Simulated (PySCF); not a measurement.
# GaPH3Cl3 (SMILES [PH3+][Ga-]([Cl])([Cl])[Cl]): B2PLYP/cc-pVDZ

Aim: the energy change on altering one bond length of GaPH3Cl3 at B2PLYP/cc-pVDZ, from 2 runs. Input form: a Python script.

The calculation is run with PySCF 2.14.0.

2 further runs of the same task are left out: 2 set aside as unsound or not needed.

## Step 1: The molecule

The species is GaPH3Cl3 (8 atoms), meant as a singlet with charge 0. SMILES: `[PH3+][Ga-]([Cl])([Cl])[Cl]`. The coordinates come from a PBE0-D4/def2-TZVP relaxation.

Bond lengths: P1–Ga2 2.487 Å, Ga2–Cl3 2.153 Å, Ga2–Cl4 2.153 Å, Ga2–Cl5 2.153 Å, P1–H6 1.407 Å, P1–H7 1.407 Å, P1–H8 1.407 Å. Some angles: P1–Ga2–Cl3 100.2°, P1–Ga2–Cl4 100.2°, P1–Ga2–Cl5 100.2°, Cl3–Ga2–Cl4 117.0°, Cl3–Ga2–Cl5 116.9°, Cl4–Ga2–Cl5 116.9°, Ga2–P1–H6 117.3°, Ga2–P1–H7 117.1°, Ga2–P1–H8 117.1°, H6–P1–H7 100.8°.

## Step 2: A single-point energy at B2PLYP/cc-pVDZ

File calc.py:

```python
from pyscf import gto, dft, mp

mol = gto.M(
    atom='''
P     -1.933001    -0.239428     0.887793
Ga     2.310757     0.252656    -1.069018
Cl     3.898316    -3.408310    -0.272121
Cl     1.246274     1.001744    -4.923870
Cl     3.738445     3.390547     1.091884
H     -3.557031     1.864026     0.818062
H     -2.012747    -0.844330     3.475206
H     -3.516969    -2.124808    -0.113573
''',
    unit='bohr',
    max_memory=1860,
    verbose=4,
    basis='cc-pvdz',
)

mf = dft.RKS(mol, xc='0.53*HF + 0.47*B88, 0.73*LYP')
mf.conv_tol = 1e-10
mf.grids.level = 5
mf.kernel()
if not mf.converged:
    mf = mf.newton().run(mf.mo_coeff, mf.mo_occ)

pt = mp.MP2(mf, frozen=29).run()
e_final = mf.e_tot + 0.27 * pt.e_corr
print('PT2 part  %.8f' % (0.27 * pt.e_corr))
print(f'total energy: {e_final:.8f} hartree')
```

On the command line:

```console
OMP_NUM_THREADS=1 python calc.py
```

What it wrote:

```text
PySCF version 2.14.0

[... 78 lines left out ...]
converged SCF energy = -3647.57226397275
[... 1 line left out ...]
******** <class 'pyscf.mp.mp2.RMP2'> ********
nocc = 21, nmo = 85
frozen orbitals 29
E(RMP2) = -3648.32725426796  E_corr = -0.75499029521344
E(SCS-RMP2) = -3648.30669342472  E_corr = -0.734429451964047
E_corr(same-spin) = -0.197952579567787
E_corr(oppo-spin) = -0.557037715645654
PT2 part  -0.20384738
total energy: -3647.77611135 hartree
```

Run time: 32 s. Hardware: 1 thread of Intel Xeon Platinum 8375C at 2.90GHz (Ice Lake), shared host; peak memory 0.66 GiB.

## Step 3: The distorted shape at the same level

File start.xyz:

```xyz
8

P     -0.765058    -0.460659     0.480871
Ga     1.480642    -0.200259    -0.554629
Cl     2.320742    -2.137559    -0.132929
Cl     0.917342     0.196141    -2.594529
Cl     2.236142     1.460241     0.588871
H     -1.882300     0.986400     0.432900
H     -0.807258    -0.780759     1.850071
H     -1.603258    -1.458359    -0.049029
```

File calc.py:

```python
from pyscf import gto, dft, mp

molecule = gto.M(
    atom='start.xyz',
    charge=0,
    verbose=3,
    max_memory=1860,
    spin=0,
    basis='cc-pvdz',
)

ks = dft.RKS(molecule)
ks.xc = '0.53*HF + 0.47*B88, 0.73*LYP'
ks.conv_tol = 1e-10
ks.grids.level = 5
ks.kernel()
if not ks.converged:
    ks = ks.newton().run(ks.mo_coeff, ks.mo_occ)

pt = mp.MP2(ks, frozen=29).run()
e_tot = ks.e_tot + 0.27 * pt.e_corr
print('PT2 part  %.8f' % (0.27 * pt.e_corr))
print('E = %.10f Eh' % e_tot)
```

On the command line:

```console
OMP_NUM_THREADS=1 python calc.py
```

What it wrote:

```text
converged SCF energy = -3647.53087100607
E(RMP2) = -3648.29365423678  E_corr = -0.762783230706441
E(SCS-RMP2) = -3648.27416043307  E_corr = -0.743289426996123
PT2 part  -0.20595147
E = -3647.7368224784 Eh
```

Wall time 32 s (1 thread of Intel Xeon Platinum 8375C at 2.90GHz (Ice Lake), shared host); peak memory 0.66 GiB.

## Step 4: What came out

At B2PLYP/cc-pVDZ, 29 core orbitals frozen:

| quantity | value |
| --- | --- |
| first shape: total energy | -3647.77611 Eh |
| first shape: dipole moment (SCF part) | 6.31 D |
| first shape: HOMO energy (SCF part's orbitals) | -9.73 eV |
| first shape: LUMO energy (SCF part's orbitals) | 0.59 eV |
| first shape: HOMO–LUMO gap (SCF part's orbitals) | 10.32 eV |
| distorted shape: total energy | -3647.73682 Eh |
| distorted shape: dipole moment (SCF part) | 6.17 D |
| distorted shape: HOMO energy (SCF part's orbitals) | -9.75 eV |
| distorted shape: LUMO energy (SCF part's orbitals) | -1.30 eV |
| distorted shape: HOMO–LUMO gap (SCF part's orbitals) | 8.46 eV |
| energy change with the P1–H6 bond stretched from 1.407 to 1.829 Å | 1.069 eV |

In words: With the P1–H6 bond stretched from 1.407 to 1.829 Å the energy rises by 1.07 eV (25 kcal/mol). The first shape isn't relaxed at this level, so the change isn't measured from a minimum.
